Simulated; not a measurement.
# Cs2Ta3S6: properties of a relaxed candidate

Aim: for this structure of Cs2Ta3S6, compute bands, density of states and charges, tighten the relaxation, test it by its phonons and get its elastic tensor.

Program: an electronic-structure code. Level of theory: DFT PBE, scalar-relativistic, plane waves, PAW. These are calculated values, not measurements.

2 further runs of the same task are left out: 1 that didn't finish, 1 set aside as unsound or not needed.

### 1 The structure to begin with

Symmetry: P-31m, No. 162, trigonal system. Conventional cell: a = 6.021 Å, b = 6.021 Å, c = 8.543 Å, α = 90.00°, β = 90.00°, γ = 120.00°. Cs (site symmetry 32) is surrounded by 6 S at 3.42 Å and 3 Cs at 3.48 Å. Ta (site symmetry 32) is surrounded by 6 S at 2.52 Å. Ta (site symmetry -3m) is surrounded by 6 S at 2.50 Å. Around S (site symmetry m) lie 3 Ta at 2.50 to 2.52 Å and 2 Cs at 3.42 Å.

As a file:

```
Cs Ta S
1.0
     6.02058    0.00000    0.00000
    -3.01029    5.21397    0.00000
     0.00000    0.00000    8.54261
Cs Ta S
2 3 6
Direct
  0.66667 0.33333 0.50000
  0.33333 0.66667 0.50000
  0.33333 0.66667 0.00000
  0.00000 0.00000 0.00000
  0.66667 0.33333 0.00000
  0.66860 0.00000 0.17694
  0.33140 0.33140 0.17694
  0.00000 0.66860 0.17694
  0.33140 0.00000 0.82306
  0.00000 0.33140 0.82306
  0.66860 0.66860 0.82306
```

The cell was relaxed beforehand at this level, from a generated guess; it needn't be the stable form of this composition. At a tolerance of 0.05 Å it has space group P-31m (No. 162); it has 24.38 Å³/atom, an uncorrected energy of -1.05 eV/atom over the elements.

### 2 Electronic structure at the relaxed geometry

File input.yaml:

```yaml
crystal:
  lattice:
    - [6.0205789646, 0.0, 0.0]
    - [-3.0102894823, 5.2139743289, 0.0]
    - [0.0, 0.0, 8.5426112506]
  atoms:
    - { symbol: Cs, position: [0.6666666667, 0.3333333333, 0.5] }
    - { symbol: Cs, position: [0.3333333333, 0.6666666667, 0.5] }
    - { symbol: Ta, position: [0.3333333333, 0.6666666667, 0.0] }
    - { symbol: Ta, position: [0.0, 0.0, 0.0] }
    - { symbol: Ta, position: [0.6666666667, 0.3333333333, 0.0] }
    - { symbol: S, position: [0.6686005287, 0.0, 0.1769358595] }
    - { symbol: S, position: [0.3313994713, 0.3313994713, 0.1769358595] }
    - { symbol: S, position: [0.0, 0.6686005287, 0.1769358595] }
    - { symbol: S, position: [0.3313994713, 0.0, 0.8230641405] }
    - { symbol: S, position: [0.0, 0.3313994713, 0.8230641405] }
    - { symbol: S, position: [0.6686005287, 0.6686005287, 0.8230641405] }
basis:
  ecutwfc: 420
kpoints:
  mp_grid: { grid: [6, 6, 6] }
  band_path:
    path:
      - [[0.0, 0.0, 0.0], [0.5, 0.0, 0.0], [0.33333333, 0.33333333, 0.0], [0.0, 0.0, 0.0], [0.0, 0.0, 0.5], [0.5, 0.0, 0.5], [0.33333333, 0.33333333, 0.5], [0.0, 0.0, 0.5]]
      - [[0.5, 0.0, 0.5], [0.5, 0.0, 0.0]]
      - [[0.33333333, 0.33333333, 0.5], [0.33333333, 0.33333333, 0.0], [0.33333333, 0.33333333, -0.5]]
    npoints: 10
hamiltonian:
  xc: pbe
scf:
  occupations: { method: gaussian, width: 0.1 }
  n_extra_bands: 27
output:
  forces: true
  stress: true
  eigenvalues: true
  populations: true
  dos: { projected: true, de: 0.02, nscf_kmesh: { grid: [8, 8, 8] } }
  bader: false
  write_density: true
  write_potential: true
  elf: true
  volumetric_format: npy
```

Started as:

```
$ dft run input.yaml --threads 1 --pin off --max-ram 2560MiB --backend cpu --events-out ev --progress --plain --runs-dir out
```

The program printed:

```text
Warning: RAYON_NUM_THREADS=1 ignored (pool sized by the plan → 1); use --threads N
scf.n_extra_bands = 27 over 47 filled bands (N_el = 93.0): the run solves 74 bands
Engine: dft, aarch64-unknown-linux-gnu
Pseudopotentials: kind: paw
Pseudopotential: Cs, paw, valence charge 9, recommended cutoff 420 eV (normal), Cs.paw
Pseudopotential: Ta, paw, valence charge 13, recommended cutoff 420 eV (normal), Ta.paw
Pseudopotential: S, paw, valence charge 6, recommended cutoff 420 eV (normal), S.paw
Functional definition: PBE
  parameter kappa = 0.804
  parameter beta = 0.06672455060314922
  exchange = pbe_x(kappa = kappa, mu = beta*pi^2/3)
  correlation = pbe_c(beta = beta)
Crystal: 11 atoms, lattice volume = 268.162 Å³
Basis set: ecut = 420 eV, 5195 PW (Γ), exchange–correlation on 90×90×120 points (8 copies of the dense FFT grid, shifted against one another)
Bands: 74, of which v1, the nominal top of the filled ones, is band 47 counted from 1 (46 counted from 0)
Symmetry: 12 space group operations
Space group: P-31m (ITA 162), of the structure as read, at distance tolerance 6.4e-5 Å
k-points: 34 of 216
Non-local potential: Cs, projectors of the file, l = 0: 3, l = 1: 2, l = 2: 2, l = 3: 2
Non-local potential: Ta, projectors of the file, l = 0: 3, l = 1: 2, l = 2: 2, l = 3: 1
Non-local potential: S, projectors of the file, l = 0: 2, l = 1: 2, l = 2: 2
PAW form: soft (Blöchl's): semilocal exchange-correlation on the pseudo side does not see the compensation charge
PAW one-centre angular grid: Cs, 194 points (default); XC on 64 Gauss nodes
PAW one-centre angular grid: Ta, 590 points (default); XC on 64 Gauss nodes
PAW one-centre angular grid: S, 110 points (default); XC on 64 Gauss nodes
Initial density: superposition of atomic densities (neutral atoms: chi_scale 0, normalization atom), corrected by the library's trained network
Initial wavefunctions: pseudopotential atomic-orbital guess
Functional: x = pbe(κ = 0.804, μ = 0.2195149727645171), c = pbe(β = 0.06672455060314922)
SCF iter   1: F=—  HF=-46562.236104 eV  |F-HF|=—  |Δ(HF+E_count)|=         —  Δρ=2.97e-3  dr2=1.09e-1  ethr=1.77e-3  ⟨swp⟩=6.9  Hψ=12208  notcnv=0  defer=146
preconditioner: auto → LDOS  [metal: Δε(μ)=0.053 eV  Ē_g=10.511 eV  σ=0.100 eV  W_gap=0.28  n_scr=54 (ndim 8)  ℏωp=18.3 eV  f_vac=0.074  D(μ)=5.58/eV (n_scr^D=34)  β→1.0]
SCF iter   2: F=—  HF=-46562.234513 eV  |F-HF|=—  |Δ(HF+E_count)|=   1.59e-3  Δρ=1.52e-3  dr2=2.28e-2  ethr=1.17e-4  ⟨swp⟩=2.0  Hψ=3551  notcnv=0  defer=361
SCF iter   3: F=—  HF=-46562.230423 eV  |F-HF|=—  |Δ(HF+E_count)|=   4.09e-3  Δρ=5.20e-4  dr2=1.61e-3  ethr=2.45e-5  ⟨swp⟩=2.0  Hψ=2543  notcnv=0  defer=361
SCF iter   4: F=—  HF=-46562.230222 eV  |F-HF|=—  |Δ(HF+E_count)|=   2.01e-4  Δρ=1.05e-4  dr2=5.30e-5  ethr=1.73e-6  ⟨swp⟩=2.0  Hψ=2948  notcnv=0  defer=361
SCF iter   5: F=—  HF=-46562.230104 eV  |F-HF|=—  |Δ(HF+E_count)|=   1.18e-4  Δρ=2.67e-5  dr2=4.23e-6  ethr=5.70e-8  ⟨swp⟩=2.0  Hψ=3261  notcnv=0  defer=364
SCF iter   6: F=—  HF=-46562.230105 eV  |F-HF|=—  |Δ(HF+E_count)|=   3.56e-7  Δρ=1.02e-5  dr2=4.27e-7  ethr=4.55e-9  ⟨swp⟩=2.0  Hψ=2603  notcnv=0  defer=364
SCF iter   7: F=-46562.230105 eV  HF=-46562.230105 eV  |F-HF|=4.05e-9  |Δ(HF+E_count)|=   2.61e-9  Δρ=2.52e-6  dr2=1.79e-8  ethr=1.08e-10  ⟨swp⟩=17.3  Hψ=20273  notcnv=0
SCF 1 converged in 7 iterations: F = -46562.230105 eV  dr2 = 1.79e-8
NSCF: frozen V_eff on 103 k-points
NSCF: frozen V_eff on 65 k-points
SCF converged after 7 iterations
Free energy (F): -46562.230105 eV
Harris-Foulkes:  -46562.230105 eV  (|F-HF|=4.05e-9)
Internal energy: -46562.202876 eV  (E = F + TS)
E sigma→0 (E₀):  -46562.216491 eV
Entropy (-TS):   -0.027228 eV (-2.475 meV/atom)
Fermi energy:    9.888047 eV
--- Per-component energies (eV) ---
  E_band       = -676.300249
  E_kinetic    = 2030.759058
  E_local      = -6357.426150  (includes V_loc(G=0)·N_el)
  E_nonlocal   = 271.404444
  E_hartree    = 2592.454488
  E_xc         = -1591.527224
  E_vxc        = -1396.392983  (∫ρ·V_xc dr)
  E_paw        = -38924.604167  (= ΣΔE_a)
  E_vpaw       = -409.551712  (= ΣTr[D̂ρ^β])
  E_aug_tail   = 0.000484  (compensation charges beyond the density's cutoff)
  E_ewald      = -4583.263808
  E_smearing   = -0.027228  (= −TS)
  E_closure    = -0.000000  (closes the sum)
  Σ components = -46562.230105   (vs F -46562.230105, Δ=0.00e0)
--- Forces (eV/Å), atoms counted from 1 ---
  atom   1  Cs    -0.00000000     0.00000000     0.00000000
  atom   2  Cs     0.00000000    -0.00000000     0.00000000
  atom   3  Ta     0.00000000     0.00000000     0.00000000
  atom   4  Ta     0.00000000     0.00000000     0.00000000
  atom   5  Ta    -0.00000000    -0.00000000     0.00000000
  atom   6  S      0.00038820     0.00000000     0.00120763
  atom   7  S     -0.00019410    -0.00033619     0.00120763
  atom   8  S     -0.00019410     0.00033619     0.00120763
  atom   9  S     -0.00038820    -0.00000000    -0.00120763
  atom  10  S      0.00019410    -0.00033619    -0.00120763
  atom  11  S      0.00019410     0.00033619    -0.00120763
  max |Σ_I F_I| component: 8.67e-19 eV/Å
--- Stress (GPa, compression-positive) ---
        0.008158       0.000000      -0.000000
        0.000000       0.008158      -0.000000
       -0.000000      -0.000000       0.022584
  P = ⅓ Tr σ = 0.0130 GPa (0.130 kbar)
--- Band table (eV; the first three rows and the last of 34) ---
  k-point 0: bands = ["-59.0845", "-59.0776", "-59.0716", "-25.6998", "-25.6998", "-25.6985", "-25.6985", "-25.5629", "-25.5629", "-25.4808", "-25.4394", "-25.4377", "-13.7632", "-13.1965", "-5.0442", "-3.9177", "-3.4308", "-3.4308", "-3.4008", "-3.4008", "-1.2958", "-1.2958", "-0.3097", "0.0609", "0.2728", "0.2728", "3.2394", "4.0512", "4.0818", "4.3314", "4.3314", "4.3766", "4.3766", "5.5978", "5.5978", "5.5981", "5.5981", "5.7148", "5.7148", "5.9937", "6.1796", "7.0279", "8.3263", "8.3263", "9.5803", "9.7544", "9.7544", "10.6843", "10.6843", "10.7116", "10.7401", "10.9518", "10.9518", "11.4767", "12.4631", "12.4631", "13.0285", "13.0285", "13.3146", "13.3146", "13.7047", "14.0440", "14.0440", "14.2970", "14.4860", "14.5247", "14.5247", "14.9773", "14.9773", "15.1000", "15.4363", "15.4363", "16.5327", "17.0566"]
  k-point 1: bands = ["-59.0845", "-59.0776", "-59.0716", "-25.6998", "-25.6998", "-25.6985", "-25.6985", "-25.5629", "-25.5629", "-25.4808", "-25.4394", "-25.4377", "-13.7631", "-13.1965", "-5.0647", "-3.8767", "-3.4301", "-3.4301", "-3.4018", "-3.4018", "-1.2952", "-1.2952", "-0.3752", "0.0543", "0.2729", "0.2729", "3.3595", "4.0985", "4.1113", "4.3411", "4.3411", "4.3810", "4.3810", "5.5629", "5.5629", "5.6146", "5.6146", "5.7047", "5.7047", "5.9727", "6.0959", "6.8476", "8.3220", "8.3220", "9.7083", "9.7562", "9.7562", "10.7328", "10.7548", "10.7670", "10.7670", "10.9556", "10.9556", "11.4178", "12.4597", "12.4597", "13.0668", "13.0668", "13.0938", "13.0938", "13.8056", "14.0385", "14.0385", "14.3759", "14.5930", "14.5930", "14.6184", "14.9701", "14.9701", "15.1222", "15.6577", "15.6577", "16.2554", "17.0304"]
  k-point 2: bands = ["-59.0845", "-59.0776", "-59.0716", "-25.6998", "-25.6998", "-25.6985", "-25.6985", "-25.5629", "-25.5629", "-25.4808", "-25.4394", "-25.4377", "-13.7630", "-13.1965", "-5.1024", "-3.7960", "-3.4285", "-3.4285", "-3.4040", "-3.4040", "-1.2940", "-1.2940", "-0.5019", "0.0412", "0.2731", "0.2731", "3.6025", "4.1531", "4.2465", "4.3609", "4.3609", "4.3904", "4.3904", "5.5152", "5.5152", "5.6290", "5.6290", "5.6802", "5.6802", "5.9153", "5.9207", "6.4937", "8.3135", "8.3135", "9.7595", "9.7595", "9.9615", "10.7727", "10.7855", "10.9560", "10.9560", "10.9727", "10.9727", "11.2704", "12.3291", "12.3291", "12.9436", "12.9436", "13.1394", "13.1394", "13.7621", "13.7621", "14.0575", "14.5193", "14.7051", "14.7051", "14.9834", "15.2064", "15.2064", "15.2161", "15.9698", "16.0230", "16.0230", "16.3496"]
  k-point 33: bands = ["-59.0804", "-59.0804", "-59.0729", "-25.7110", "-25.7101", "-25.7101", "-25.5986", "-25.5968", "-25.5968", "-25.4546", "-25.4516", "-25.4516", "-13.4916", "-13.4916", "-4.0203", "-4.0203", "-4.0157", "-3.6180", "-3.6132", "-3.6132", "-1.5034", "-0.5178", "-0.5178", "-0.1930", "-0.1930", "0.6460", "3.7129", "3.7798", "3.7798", "4.5391", "4.6693", "4.6693", "4.9632", "5.0480", "5.0480", "5.7574", "5.7574", "5.7624", "6.6618", "6.6969", "6.6969", "7.1710", "7.1954", "7.1954", "8.6800", "8.7427", "8.7427", "10.5666", "11.3950", "11.3950", "11.4118", "11.4238", "11.4238", "11.9297", "12.5842", "12.7971", "12.7971", "13.2279", "13.2279", "13.2460", "13.5985", "13.5985", "13.6496", "14.0554", "14.0554", "14.6601", "14.6601", "14.9741", "15.0855", "15.0855", "15.5492", "16.2606", "16.2606", "16.3473"]
--- Löwdin populations: 11 sites ---
  site symbol       q [e]
     0     Cs      8.1988
     1     Cs      8.1988
     2     Ta     12.4637
     3     Ta     12.4480
     4     Ta     12.4637
     5      S      6.4100
     6      S      6.4100
     7      S      6.4100
     8      S      6.4100
     9      S      6.4100
    10      S      6.4100
  spilling = 0.008248 (of n_electrons = 93.000000)
```

Wall time 3.1 min (1 thread of Arm Neoverse V1, shared host); peak memory 1.3 GiB.

Per atom:

```csv
atom,Löwdin electrons
Cs1,8.20
Cs2,8.20
Ta3,12.46
Ta4,12.45
Ta5,12.46
S6,6.41
S7,6.41
S8,6.41
S9,6.41
S10,6.41
S11,6.41
```

The Löwdin counts miss 0.77 of the 93 electrons, which the atomic orbitals do not span, so they are no charges.

From bands.tsv, the levels nearest the Fermi level at the path's corners, in eV from the Fermi level:

```tsv
point	band 44	band 45	band 46	band 47	band 48	band 49	band 50	band 51
Γ	-1.56	-0.31	-0.13	-0.13	0.80	0.80	0.82	0.85
M	-2.68	-1.49	-0.05	0.00	0.25	0.43	1.13	1.75
K	-2.69	-1.14	-1.08	-1.08	0.77	1.51	1.51	1.54
Γ	-1.56	-0.31	-0.13	-0.13	0.80	0.80	0.82	0.85
A	-1.58	-0.13	-0.13	0.21	0.90	0.92	1.08	1.08
L	-2.72	-1.29	-0.15	-0.04	0.23	0.24	1.34	1.78
H	-2.71	-1.12	-1.12	-1.10	0.71	1.48	1.48	1.50
A	-1.58	-0.13	-0.13	0.21	0.90	0.92	1.08	1.08
L	-2.72	-1.29	-0.15	-0.04	0.23	0.24	1.34	1.78
M	-2.68	-1.49	-0.05	0.00	0.25	0.43	1.13	1.75
H	-2.71	-1.12	-1.12	-1.10	0.71	1.48	1.48	1.50
K	-2.69	-1.14	-1.08	-1.08	0.77	1.51	1.51	1.54
H2	-2.71	-1.12	-1.12	-1.10	0.71	1.48	1.48	1.50
```

States per cell in windows of 1 eV, from dos.tsv and pdos.tsv (zero at the Fermi level):

| from | to | total | Ta 5d | S 3p |
| --- | --- | --- | --- | --- |
| -8 | -7 | 0.00 | 0.00 | 0.00 |
| -7 | -6 | 3.55 | 0.73 | 2.16 |
| -6 | -5 | 8.05 | 1.57 | 5.61 |
| -5 | -4 | 11.94 | 3.23 | 8.06 |
| -4 | -3 | 7.75 | 0.90 | 6.43 |
| -3 | -2 | 4.38 | 0.45 | 3.75 |
| -2 | -1 | 1.09 | 0.58 | 0.44 |
| -1 | 0 | 4.45 | 3.22 | 0.86 |
| 0 | 1 | 5.16 | 3.28 | 1.05 |
| 1 | 2 | 7.42 | 4.48 | 0.79 |
| 2 | 3 | 9.28 | 4.07 | 1.12 |
| 3 | 4 | 8.52 | 2.57 | 1.51 |
| 4 | 5 | 9.05 | 1.40 | 0.93 |
| 5 | 6 | 8.62 | 0.71 | 0.73 |

Below -8 eV lie 52 or so more states.

Density in a lattice plane of the grid's cell (edges 6.02 and 8.54 Å, at 0.331 of the third edge), which holds Cs and Ta and S.

Values in e/Å³, 12 rows by 8 columns:
```
0.86 0.47 0.12 0.09 0.26 2.03 1.23 0.55
0.15 0.88 0.11 0.06 0.13 0.16 0.21 0.98
1.14 0.51 0.06 0.03 0.06 0.06 0.09 0.54
0.20 0.10 0.02 0.02 0.06 0.16 0.13 0.12
0.04 0.03 0.02 0.03 0.36 1.10 0.95 0.16
0.03 0.04 0.04 0.06 0.74 0.33 0.92 0.31
0.02 0.03 0.04 0.05 0.37 1.10 0.95 0.15
0.01 0.04 0.14 0.18 0.10 0.16 0.12 0.04
0.03 0.13 0.85 1.06 0.29 0.06 0.06 0.05
0.05 0.23 1.03 0.65 0.58 0.17 0.16 0.10
0.08 0.19 0.68 0.81 0.48 2.03 1.21 0.15
0.17 0.18 0.18 0.18 0.67 4.06 3.95 0.24
```
Columns run along the first of these edges and rows up along the second, over one cell in 8 and 12 even steps from the bottom left corner. Atoms in the plane (fractional): Cs at (0.67, 0.50), Ta at (0.67, 0.00), S at (0.33, 0.18), S at (1.00, 0.82).

ELF in the same plane.

Values, 12 rows by 8 columns:
```
0.74 0.72 0.21 0.11 0.15 0.62 0.43 0.66
0.01 0.80 0.22 0.05 0.17 0.18 0.34 0.85
0.86 0.84 0.14 0.02 0.06 0.06 0.18 0.85
0.77 0.47 0.03 0.01 0.07 0.34 0.21 0.24
0.04 0.04 0.04 0.04 0.79 0.86 0.88 0.39
0.02 0.17 0.11 0.10 0.88 0.07 0.50 0.77
0.01 0.05 0.04 0.05 0.73 0.86 0.88 0.55
0.01 0.10 0.65 0.68 0.10 0.33 0.24 0.03
0.02 0.46 0.88 0.88 0.70 0.07 0.07 0.05
0.04 0.56 0.57 0.21 0.81 0.20 0.19 0.13
0.10 0.39 0.77 0.76 0.36 0.61 0.46 0.14
0.32 0.27 0.29 0.29 0.28 0.27 0.68 0.14
```
Columns run along the first of these edges and rows up along the second, over one cell in 8 and 12 even steps from the bottom left corner. Atoms in the plane (fractional): Cs at (0.67, 0.50), Ta at (0.67, 0.00), S at (0.33, 0.18), S at (1.00, 0.82).

Both are smooth fields of the valence electrons: close to the nuclei they are not physical.

Maxima of ELF outside the ion cores: 0.93 beside S, off the lines to its neighbours, 0.9 Å from S; 0.88 on the S–Ta line, 0.8 Å from S.

[end of part 1 of 3]
